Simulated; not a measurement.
# NbTe2: the cost of one run

Program: an electronic-structure code. Level of theory: DFT PBE+D3(BJ), scalar-relativistic, plane waves, PAW. These are calculated values, not measurements.

## 1. The system as given

The structure is trigonal, space group P-3m1 (No. 164). The conventional cell has a = 3.720 Å, b = 3.720 Å, c = 7.148 Å, α = 90.00°, β = 90.00°, γ = 120.00°. Around Nb (site symmetry -3m) lie 6 Te at 2.81 Å. Te (site symmetry 3m) is surrounded by 3 Nb at 2.81 Å.

Coordinates:

```
CELL_PARAMETERS angstrom
3.72046 0.00000 0.00000
-1.86023 3.22202 0.00000
0.00000 0.00000 7.14827
ATOMIC_POSITIONS crystal
Nb 0.00000 0.00000 0.00000
Te 0.66667 0.33333 0.74563
Te 0.33333 0.66667 0.25437
```

The structure comes from the Materials Project (structure only).

(A quick probe on a coarse mesh, which set the mesh and smearing, is not shown.)

## 3. The relaxation

input.yaml reads:

```yaml
crystal:
  lattice:
    - [3.7204640793, 0.0, 0.0]
    - [-1.8602320397, 3.2220164065, 0.0]
    - [0.0, 0.0, 7.1482664684]
  atoms:
    - { symbol: Nb, position: [0.0, 0.0, 0.0], spin: -0.19 }
    - { symbol: Te, position: [0.66666667, 0.33333333, 0.74563223] }
    - { symbol: Te, position: [0.33333333, 0.66666667, 0.25436777] }
basis:
  ecutwfc: 420
kpoints:
  mp_grid: { grid: [12, 12, 6] }
hamiltonian:
  xc: pbe
  dispersion: d3bj
scf:
  occupations: { method: gaussian, width: 0.1 }
output:
  forces: true
  stress: true
  eigenvalues: true
  populations: true
  write_density: true
  write_potential: true
  elf: true
  volumetric_format: npy
magnetization:
  spin_polarized: true
relax:
  adjacent_minimum: "off"
  f_tol: 0.005
  max_steps: 80
  cell: { stress_tol: 0.05 }
```

Run with:

```console
dft run input.yaml --threads 1 --pin off --max-ram 2560MiB --backend cpu --events-out ev --progress --plain --runs-dir out
```

What time and memory should one allow on 1 thread of Arm Neoverse V1, shared host?

About 4.5 min, with a peak of 0.63 GiB.
